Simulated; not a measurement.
# ZrSi3O8: the cell at several levels of theory, part 3 of 3

The system is ZrSi3O8, tetragonal host, a generated structure that needn't be the ground state.

Plane waves. The steps go on from the part before.

### Step 4. Relaxation with PBEsol

The cell of step 2 is the starting point.

Contents of input.yaml:

```yaml
crystal:
  lattice:
    - [3.5522228198, 0.0, 0.0]
    - [0.0, 5.7722168743, 0.0]
    - [0.0, 0.0, 6.3556152509]
  atoms:
    - { symbol: Si, position: [0.5, 0.0, 0.5956557262] }
    - { symbol: Si, position: [0.0, 0.7529795474, -0.0758334544] }
    - { symbol: O, position: [0.5, 0.79286048, 0.4138467504] }
    - { symbol: O, position: [0.0, 0.0, 0.0645913301] }
    - { symbol: O, position: [0.0, 0.0, 0.6749981667] }
    - { symbol: O, position: [0.5, 0.7678905758, 0.8333765137] }
    - { symbol: Zr, position: [0.5, 0.5, 0.5493755832] }
    - { symbol: Si, position: [0.0, 0.2470204526, -0.0758334544] }
    - { symbol: O, position: [0.5, 0.20713952, 0.4138467504] }
    - { symbol: O, position: [0.0, 0.5, 0.0707831035] }
    - { symbol: O, position: [0.0, 0.5, 0.7018164709] }
    - { symbol: O, position: [0.5, 0.2321094242, 0.8333765137] }
kpoints:
  mp_grid: { grid: [6, 4, 4] }
hamiltonian:
  xc: pbesol
scf:
  occupations: { method: fermi_dirac, width: 0.02 }
relax:
  f_tol: 0.005
  cell: {}
```

The program printed:

```text
Engine: dft, x86_64-unknown-linux-gnu
Pseudopotentials: kind: paw
Pseudopotential: Si, paw, valence charge 4, recommended cutoff 420 eV (normal), Si.paw
Pseudopotential: O, paw, valence charge 6, recommended cutoff 420 eV (normal), O.paw
Pseudopotential: Zr, paw, valence charge 12, recommended cutoff 420 eV (normal), Zr.paw
Functional definition: PBEsol
  exchange = pbesol_x
  correlation = pbesol_c
Crystal: 12 atoms, lattice volume = 130.317 Å³
Basis set: ecut = 420 eV, 2541 PW (Γ), exchange–correlation on 48×80×90 points (8 copies of the dense FFT grid, shifted against one another)
Bands: 48, of which v1, the nominal top of the filled ones, is band 36 counted from 1 (35 counted from 0)
Symmetry: 4 space group operations
Space group: Pmm2 (ITA 25), of the structure as read, at distance tolerance 5.1e-5 Å
k-points: 36 of 96 (time reversal used)
Non-local potential: Si, projectors of the file, l = 0: 2, l = 1: 2, l = 2: 2
Non-local potential: O, projectors of the file, l = 0: 2, l = 1: 2, l = 2: 1
Non-local potential: Zr, projectors of the file, l = 0: 3, l = 1: 2, l = 2: 2, l = 3: 2
PAW form: soft (Blöchl's): semilocal exchange-correlation on the pseudo side does not see the compensation charge
PAW frozen core: Si, regenerated for the run's functional, and the local potential with it (the file was generated under x = pbe(κ = 0.804, μ = 0.2195149727645171), c = pbe(β = 0.06672455060314922))
PAW frozen core: O, regenerated for the run's functional, and the local potential with it (the file was generated under x = pbe(κ = 0.804, μ = 0.2195149727645171), c = pbe(β = 0.06672455060314922))
PAW frozen core: Zr, regenerated for the run's functional, and the local potential with it (the file was generated under x = pbe(κ = 0.804, μ = 0.2195149727645171), c = pbe(β = 0.06672455060314922))
PAW one-centre angular grid: Si, 110 points (default); XC on 64 Gauss nodes
PAW one-centre angular grid: O, 110 points (default); XC on 64 Gauss nodes
PAW one-centre angular grid: Zr, 590 points (default); XC on 64 Gauss nodes
Initial density: superposition of atomic densities (neutral atoms: chi_scale 0, normalization atom), corrected by the library's trained network
Initial wavefunctions: pseudopotential atomic-orbital guess
Functional: x = pbesol(κ = 0.804, μ = 0.12345679012345678), c = pbesol(β = 0.046)
SCF iter   1: F=—  HF=-10490.800531 eV  |F-HF|=—  |Δ(HF+E_count)|=         —  Δρ=1.55e-2  dr2=2.53e-1  ethr=1.77e-3  ⟨swp⟩=7.6  Hψ=8348  notcnv=0  defer=21
preconditioner: auto → Resta (q_TF=auto, 2.471 Å⁻¹)  ε∞=3.9  [insulator: Δε(μ)=3.692 eV  Ē_g=15.965 eV  σ=0.020 eV  W_gap=1.00  n_scr=38 (ndim 8)  ℏωp=27.2 eV  f_vac=0.067  D(μ)=0.00/eV (n_scr^D=0)  ε∞_Penn≈3.9]
SCF iter   2: F=—  HF=-10490.733941 eV  |F-HF|=—  |Δ(HF+E_count)|=   6.66e-2  Δρ=3.14e-3  dr2=8.41e-3  ethr=3.51e-4  ⟨swp⟩=2.2  Hψ=3099  notcnv=0  defer=166
SCF iter   3: F=—  HF=-10490.733435 eV  |F-HF|=—  |Δ(HF+E_count)|=   5.07e-4  Δρ=1.53e-3  dr2=1.96e-3  ethr=1.17e-5  ⟨swp⟩=2.0  Hψ=2624  notcnv=0  defer=166
SCF iter   4: F=—  HF=-10490.733721 eV  |F-HF|=—  |Δ(HF+E_count)|=   2.86e-4  Δρ=7.53e-4  dr2=7.25e-4  ethr=2.72e-6  ⟨swp⟩=2.0  Hψ=2642  notcnv=0  defer=166
SCF iter   5: F=—  HF=-10490.733672 eV  |F-HF|=—  |Δ(HF+E_count)|=   4.91e-5  Δρ=1.50e-4  dr2=2.89e-5  ethr=1.01e-6  ⟨swp⟩=2.2  Hψ=2319  notcnv=0  defer=166
SCF iter   6: F=—  HF=-10490.733683 eV  |F-HF|=—  |Δ(HF+E_count)|=   1.12e-5  Δρ=9.16e-5  dr2=9.78e-6  ethr=4.02e-8  ⟨swp⟩=2.0  Hψ=2649  notcnv=0  defer=166
SCF iter   7: F=—  HF=-10490.733684 eV  |F-HF|=—  |Δ(HF+E_count)|=   9.73e-7  Δρ=1.96e-5  dr2=5.90e-7  ethr=1.36e-8  ⟨swp⟩=2.0  Hψ=2564  notcnv=0  defer=166
SCF iter   8: F=-10490.733685 eV  HF=-10490.733685 eV  |F-HF|=2.45e-8  |Δ(HF+E_count)|=   5.93e-7  Δρ=6.63e-6  dr2=6.74e-8  ethr=1.39e-10  ⟨swp⟩=5.0  Hψ=6495  notcnv=0
SCF 1 converged in 8 iterations: F = -10490.733685 eV  dr2 = 6.74e-8
relax step   1: F+E_penalty+E_count = -10490.73368467 eV  Δ(F+E_penalty+E_count) = +0.000e0 eV  max|allowed force component| = 2.186e-1 eV/Å  Δτ_max = 0.0000 Å  P = -4.825 GPa  Ω = 130.317 Å³  (8 SCF iters, dr2 threshold 1.00e-7 eV, accepted)
[... from here on, the SCF cycles and remarks between the steps are left out ...]
relax step   2: F+E_penalty+E_count = -10490.82626154 eV  Δ(F+E_penalty+E_count) = -9.258e-2 eV  max|allowed force component| = 2.781e-1 eV/Å  Δτ_max = 0.0795 Å  P = -1.271 GPa  Ω = 123.977 Å³  energy of the carried Pulay correction = +3.205e-2 eV  (7 SCF iters, dr2 threshold 1.20e-6 eV, accepted)
relax step   3: F+E_penalty+E_count = -10490.85786088 eV  Δ(F+E_penalty+E_count) = -3.160e-2 eV  max|allowed force component| = 2.942e-1 eV/Å  Δτ_max = 0.0412 Å  P = +0.802 GPa  Ω = 120.646 Å³  energy of the carried Pulay correction = +4.954e-2 eV  (7 SCF iters, dr2 threshold 1.20e-6 eV, accepted)
relax step   4: F+E_penalty+E_count = -10490.86482157 eV  Δ(F+E_penalty+E_count) = -6.961e-3 eV  max|allowed force component| = 1.476e-1 eV/Å  Δτ_max = 0.0148 Å  P = +0.635 GPa  Ω = 120.357 Å³  energy of the carried Pulay correction = +5.108e-2 eV  (5 SCF iters, dr2 threshold 1.20e-6 eV, accepted)
relax step   5: F+E_penalty+E_count = -10490.86525077 eV  Δ(F+E_penalty+E_count) = -4.292e-4 eV  max|allowed force component| = 4.224e-1 eV/Å  Δτ_max = 0.0377 Å  P = -0.502 GPa  Ω = 119.791 Å³  energy of the carried Pulay correction = +5.411e-2 eV  (6 SCF iters, dr2 threshold 1.20e-6 eV, rejected (line search))
relax step   6: F+E_penalty+E_count = -10490.86900141 eV  Δ(F+E_penalty+E_count) = -4.180e-3 eV  max|allowed force component| = 4.132e-2 eV/Å  Δτ_max = 0.0183 Å  P = -0.037 GPa  Ω = 120.144 Å³  energy of the carried Pulay correction = +5.222e-2 eV  (11 SCF iters, accepted)
relax step   7: F+E_penalty+E_count = -10490.87214007 eV  Δ(F+E_penalty+E_count) = -3.139e-3 eV  max|allowed force component| = 2.804e-2 eV/Å  Δτ_max = 0.0120 Å  P = -0.030 GPa  Ω = 119.681 Å³  energy of the carried Pulay correction = +5.469e-2 eV  (6 SCF iters, dr2 threshold 1.07e-7 eV, accepted)
relax step   8: F+E_penalty+E_count = -10490.87777303 eV  Δ(F+E_penalty+E_count) = -5.633e-3 eV  max|allowed force component| = 3.578e-2 eV/Å  Δτ_max = 0.0220 Å  P = +0.088 GPa  Ω = 118.735 Å³  energy of the carried Pulay correction = +5.979e-2 eV  (6 SCF iters, dr2 threshold 6.68e-8 eV, accepted)
relax step   9: F+E_penalty+E_count = -10490.87700313 eV  Δ(F+E_penalty+E_count) = +7.699e-4 eV  max|allowed force component| = 1.014e-2 eV/Å  Δτ_max = 0.0020 Å  P = -0.019 GPa  Ω = 118.891 Å³  energy of the carried Pulay correction = +5.894e-2 eV  (6 SCF iters, dr2 threshold 8.30e-8 eV, accepted)
relax step  10: F+E_penalty+E_count = -10490.87693838 eV  Δ(F+E_penalty+E_count) = +6.475e-5 eV  max|allowed force component| = 5.112e-3 eV/Å  Δτ_max = 0.0007 Å  P = -0.005 GPa  Ω = 118.905 Å³  energy of the carried Pulay correction = +5.887e-2 eV  (6 SCF iters, dr2 threshold 6.43e-9 eV, accepted)
relax step  11: F+E_penalty+E_count = -10490.87697488 eV  Δ(F+E_penalty+E_count) = -3.650e-5 eV  max|allowed force component| = 2.760e-3 eV/Å  Δτ_max = 0.0004 Å  P = -0.006 GPa  Ω = 118.899 Å³  energy of the carried Pulay correction = +5.890e-2 eV  (6 SCF iters, dr2 threshold 1.63e-9 eV, accepted)
relax step  12: F+E_penalty+E_count = -10490.84751750 eV  Δ(F+E_penalty+E_count) = +2.946e-2 eV  max|allowed force component| = 4.756e-3 eV/Å  Δτ_max = 0.0000 Å  P = -0.509 GPa  Ω = 118.899 Å³  stress off target by 7.42e-1 GPa  SCF on the basis re-selected at this cell (its energy is not comparable with the rows above)  (7 SCF iters)
relax step  13: F+E_penalty+E_count = -10490.85441692 eV  Δ(F+E_penalty+E_count) = -6.899e-3 eV  max|allowed force component| = 4.952e-2 eV/Å  Δτ_max = 0.0188 Å  P = -0.252 GPa  Ω = 118.098 Å³  energy of the carried Pulay correction = +4.324e-3 eV  (6 SCF iters, dr2 threshold 1.20e-6 eV, accepted)
relax step  14: F+E_penalty+E_count = -10490.86330262 eV  Δ(F+E_penalty+E_count) = -8.886e-3 eV  max|allowed force component| = 5.211e-2 eV/Å  Δτ_max = 0.0335 Å  P = -0.207 GPa  Ω = 116.705 Å³  energy of the carried Pulay correction = +1.166e-2 eV  (6 SCF iters, dr2 threshold 9.42e-7 eV, accepted)
relax step  15: F+E_penalty+E_count = -10490.86275861 eV  Δ(F+E_penalty+E_count) = +5.440e-4 eV  max|allowed force component| = 4.350e-2 eV/Å  Δτ_max = 0.0081 Å  P = +0.221 GPa  Ω = 116.867 Å³  energy of the carried Pulay correction = +1.080e-2 eV  (6 SCF iters, dr2 threshold 7.04e-7 eV, accepted)
relax step  16: F+E_penalty+E_count = -10490.86236615 eV  Δ(F+E_penalty+E_count) = +3.925e-4 eV  max|allowed force component| = 3.251e-3 eV/Å  Δτ_max = 0.0012 Å  P = -0.014 GPa  Ω = 116.970 Å³  energy of the carried Pulay correction = +1.027e-2 eV  (6 SCF iters, dr2 threshold 1.88e-7 eV, accepted)
relax step  17: F+E_penalty+E_count = -10490.85328442 eV  Δ(F+E_penalty+E_count) = +9.082e-3 eV  max|allowed force component| = 4.037e-3 eV/Å  Δτ_max = 0.0000 Å  P = -0.105 GPa  Ω = 116.970 Å³  stress off target by 2.04e-1 GPa  SCF on the basis re-selected at this cell (its energy is not comparable with the rows above)  (6 SCF iters)
relax step  18: F+E_penalty+E_count = -10490.85586006 eV  Δ(F+E_penalty+E_count) = -2.576e-3 eV  max|allowed force component| = 2.266e-2 eV/Å  Δτ_max = 0.0113 Å  P = -0.030 GPa  Ω = 116.549 Å³  energy of the carried Pulay correction = +2.311e-3 eV  (6 SCF iters, dr2 threshold 1.04e-7 eV, accepted)
relax step  19: F+E_penalty+E_count = -10490.85613339 eV  Δ(F+E_penalty+E_count) = -2.733e-4 eV  max|allowed force component| = 6.752e-3 eV/Å  Δτ_max = 0.0015 Å  P = +0.022 GPa  Ω = 116.506 Å³  energy of the carried Pulay correction = +2.539e-3 eV  (6 SCF iters, dr2 threshold 3.21e-8 eV, accepted)
relax step  20: F+E_penalty+E_count = -10490.85612003 eV  Δ(F+E_penalty+E_count) = +1.336e-5 eV  max|allowed force component| = 5.867e-3 eV/Å  Δτ_max = 0.0007 Å  P = -0.003 GPa  Ω = 116.510 Å³  energy of the carried Pulay correction = +2.522e-3 eV  (6 SCF iters, dr2 threshold 9.15e-9 eV, accepted)
relax step  21: F+E_penalty+E_count = -10490.85612130 eV  Δ(F+E_penalty+E_count) = -1.270e-6 eV  max|allowed force component| = 9.104e-4 eV/Å  Δτ_max = 0.0002 Å  P = +0.000 GPa  Ω = 116.510 Å³  energy of the carried Pulay correction = +2.520e-3 eV  (6 SCF iters, dr2 threshold 2.15e-9 eV, accepted)
relax step  22: F+E_penalty+E_count = -10490.85350220 eV  Δ(F+E_penalty+E_count) = +2.619e-3 eV  max|allowed force component| = 8.543e-4 eV/Å  Δτ_max = 0.0000 Å  P = -0.015 GPa  Ω = 116.510 Å³  stress off target by 4.75e-2 GPa  SCF on the basis re-selected at this cell (its energy is not comparable with the rows above)  (8 SCF iters)
basis re-selected at this cell: Δ(F+E_penalty+E_count) = +2.619e-3 eV, ΔP = -0.015 GPa vs the last step (what re-selecting the basis moved, of the pressure what is left beyond the Pulay correction that the steps carried, after the strain that the cell walked since its last selection, with what the two solves' SCF thresholds leave and, on support functions, any second-order correction that the steps lacked; it is no measure of the basis error at this ecutwfc). This SCF's stress stands 4.75e-2 GPa from its target on what of the cell is left free (relax.cell.stress_tol is 5.00e-2 GPa) and its largest allowed force component is 8.54e-4 eV/Å (relax.f_tol is 5.00e-3 eV/Å): within both
SCF converged after 8 iterations
Free energy (F): -10490.853502 eV
Harris-Foulkes:  -10490.853502 eV  (|F-HF|=1.82e-12)
Internal energy: -10490.853502 eV  (E = F + TS)
E sigma→0 (E₀):  -10490.853502 eV
Fermi energy:    10.291268 eV
--- Per-component energies (eV) ---
  E_band       = -97.577937
  E_kinetic    = 1894.155584
  E_local      = -3604.153471  (includes V_loc(G=0)·N_el)
  E_nonlocal   = 530.774765
  E_hartree    = 1275.455791
  E_xc         = -916.590247
  E_vxc        = -1091.814746  (∫ρ·V_xc dr)
  E_paw        = -5617.980695  (= ΣΔE_a)
  E_vpaw       = -377.471626  (= ΣTr[D̂ρ^β])
  E_aug_tail   = 0.019975  (compensation charges beyond the density's cutoff)
  E_ewald      = -4053.077910
  E_core_change = 0.542706  (= ΣΔE_core)
  E_smearing   = -0.000000  (= −TS)
  E_closure    = -0.000000  (closes the sum)
  Σ components = -10490.853502   (vs F -10490.853502, Δ=0.00e0)
--- Forces (eV/Å), atoms counted from 1 ---
  atom   1  Si     0.00000000     0.00000000    -0.00032328
  atom   2  Si     0.00000000    -0.00022463    -0.00082081
  atom   3  O     -0.00000000     0.00000577    -0.00018901
  atom   4  O      0.00000000     0.00000000     0.00040590
  atom   5  O      0.00000000     0.00000000    -0.00005019
  atom   6  O      0.00000000    -0.00039422    -0.00009391
  atom   7  Zr     0.00000000     0.00000000     0.00085428
  atom   8  Si     0.00000000     0.00022463    -0.00082081
  atom   9  O     -0.00000000    -0.00000577    -0.00018901
  atom  10  O      0.00000000     0.00000000     0.00067279
  atom  11  O      0.00000000     0.00000000     0.00064771
  atom  12  O     -0.00000000     0.00039422    -0.00009391
  max |Σ_I F_I| component: 2.60e-7 eV/Å
--- Stress (GPa, compression-positive) ---
       -0.004442       0.000000       0.000000
        0.000000       0.006972       0.000000
        0.000000       0.000000      -0.047473
  P = ⅓ Tr σ = -0.0150 GPa (-0.150 kbar)
--- Band table (eV; the first three rows and the last of 36) ---
  k-point 0: bands = ["-38.5285", "-17.3882", "-17.0772", "-16.7466", "-12.3012", "-10.3324", "-10.0572", "-9.3448", "-8.9747", "-8.6670", "-8.5528", "-7.1730", "0.6925", "0.7227", "1.6825", "2.1161", "2.7152", "2.7268", "3.0518", "3.2292", "3.7456", "3.9175", "4.9338", "4.9939", "5.5067", "5.5797", "5.9529", "6.4545", "6.5270", "6.9096", "6.9321", "7.2549", "7.6032", "7.9244", "8.1303", "8.4426", "12.0931", "13.0678", "14.0529", "14.1515", "14.7633", "15.3836", "16.1762", "16.8219", "16.8998", "18.1367", "18.6261", "18.8051"]
[... 3 lines left out ...]
--- Relaxed structure (19 steps of the walk, 18 accepted, 3 SCFs on fresh bases) ---
  F+E_penalty+E_count = -10490.85350220 eV   max|allowed force component| = 8.543e-4 eV/Å   (the final SCF, on the basis selected at the relaxed cell)
  cell:  # Å, volume = 116.5102 Å³
    - [3.51714810928439, 0.0, 0.0]
    - [0.0, 5.775901616085176, 0.0]
    - [0.0, 0.0, 5.735264371678098]
  atoms:
    - { symbol: Si, position: [0.5, -5.4784087384096165e-21, 0.5838469747217099] }
    - { symbol: Si, position: [5.718262454986643e-36, 0.7533373209482195, -0.06137468285999037] }
    - { symbol: O, position: [0.5, 0.7947870803154198, 0.3835557579857542] }
    - { symbol: O, position: [2.3296624816612246e-36, -5.4784087384096165e-21, 0.08947595794255393] }
    - { symbol: O, position: [2.3296624816612246e-36, -5.4784087384096165e-21, 0.6674947072491868] }
    - { symbol: O, position: [0.5, 0.7669810804810101, 0.8400239266795843] }
    - { symbol: Zr, position: [0.5, 0.5, 0.5242113374202091] }
    - { symbol: Si, position: [1.0589374916641923e-36, 0.24666267905178055, -0.06137468285999037] }
    - { symbol: O, position: [0.5, 0.20521291968457986, 0.3835557579857542] }
    - { symbol: O, position: [2.3296624816612246e-36, 0.5, 0.10835774644692919] }
    - { symbol: O, position: [2.3296624816612246e-36, 0.5, 0.7022032726087154] }
    - { symbol: O, position: [0.5, 0.23301891951898956, 0.8400239266795843] }
```

It took 78 s on 1 × NVIDIA H100 80GB HBM3 with 2 threads of AMD EPYC 7R13 (Zen 3), shared host; peak host memory 1.2 GiB.

The steps:

```csv
step,energy change (meV/atom),largest force (eV/Å),pressure (GPa),volume (Å³/atom)
1,0.0,0.2186,-4.83,10.860
2,-7.7,0.2781,-1.27,10.331
3,-10.3,0.2942,0.80,10.054
4,-10.9,0.1476,0.63,10.030
5*,-11.0,0.4224,-0.50,9.983
6,-11.3,0.0413,-0.04,10.012
7,-11.5,0.0280,-0.03,9.973
8,-12.0,0.0358,0.09,9.895
9,-11.9,0.0101,-0.02,9.908
10,-11.9,0.0051,-0.01,9.909
11,-11.9,0.0028,-0.01,9.908
12,-9.5,0.0048,-0.51,9.908
13,-10.1,0.0495,-0.25,9.841
14,-10.8,0.0521,-0.21,9.725
15,-10.8,0.0435,0.22,9.739
16,-10.7,0.0033,-0.01,9.747
17,-10.0,0.0040,-0.10,9.747
18,-10.2,0.0227,-0.03,9.712
19,-10.2,0.0068,0.02,9.709
20,-10.2,0.0059,0.00,9.709
21,-10.2,0.0009,0.00,9.709
22,-10.0,0.0009,-0.01,9.709
```

A star marks a trial step that the optimiser took back.

Steps 12, 17, 22 solve the same cell on a plane-wave basis chosen anew, so the energy can jump there without a move.

The table lists every geometry solved, with passes on a fresh basis, whose energies don't compare exactly with the rows above.

Edges and angles are those of the input's own cell, so that the axes keep their names.

|  | before | after | change |
| --- | --- | --- | --- |
| a (Å) | 3.552 | 3.517 | -0.99 % |
| b (Å) | 5.772 | 5.776 | +0.06 % |
| c (Å) | 6.356 | 5.735 | -9.76 % |
| α (°) | 90.000 | 90.000 | +0.00 % |
| β (°) | 90.000 | 90.000 | +0.00 % |
| γ (°) | 90.000 | 90.000 | +0.00 % |
| volume (Å³/atom) | 10.860 | 9.709 | -10.59 % |
| shortest distance (Å) | 1.663 | 1.651 | -0.73 % |
| space group | Pmm2 | Pmm2 | same |

### Step 5. The cells side by side

This closing draws on all 3 parts.

| level | a (Å) | b (Å) | c (Å) | volume (Å³/atom) | space group | SCF geometries |
| --- | --- | --- | --- | --- | --- | --- |
| PBE | 3.552 | 5.772 | 6.356 | 10.860 | Pmm2 | 54 |
| r2SCAN | 3.470 | 5.814 | 5.746 | 9.659 | Pmm2 | 15 |
| PBEsol | 3.517 | 5.776 | 5.735 | 9.709 | Pmm2 | 22 |

**Reading.** From the start to the first minimum the volume moved by +51.6 %. The volume runs from r2SCAN (least) to PBE (most), a spread of 12.4 %, or 4.0 % in length if all axes shared it alike. The meshes differ: PBE 8×4×6, r2SCAN 6×4×4, PBEsol 6×4×4.
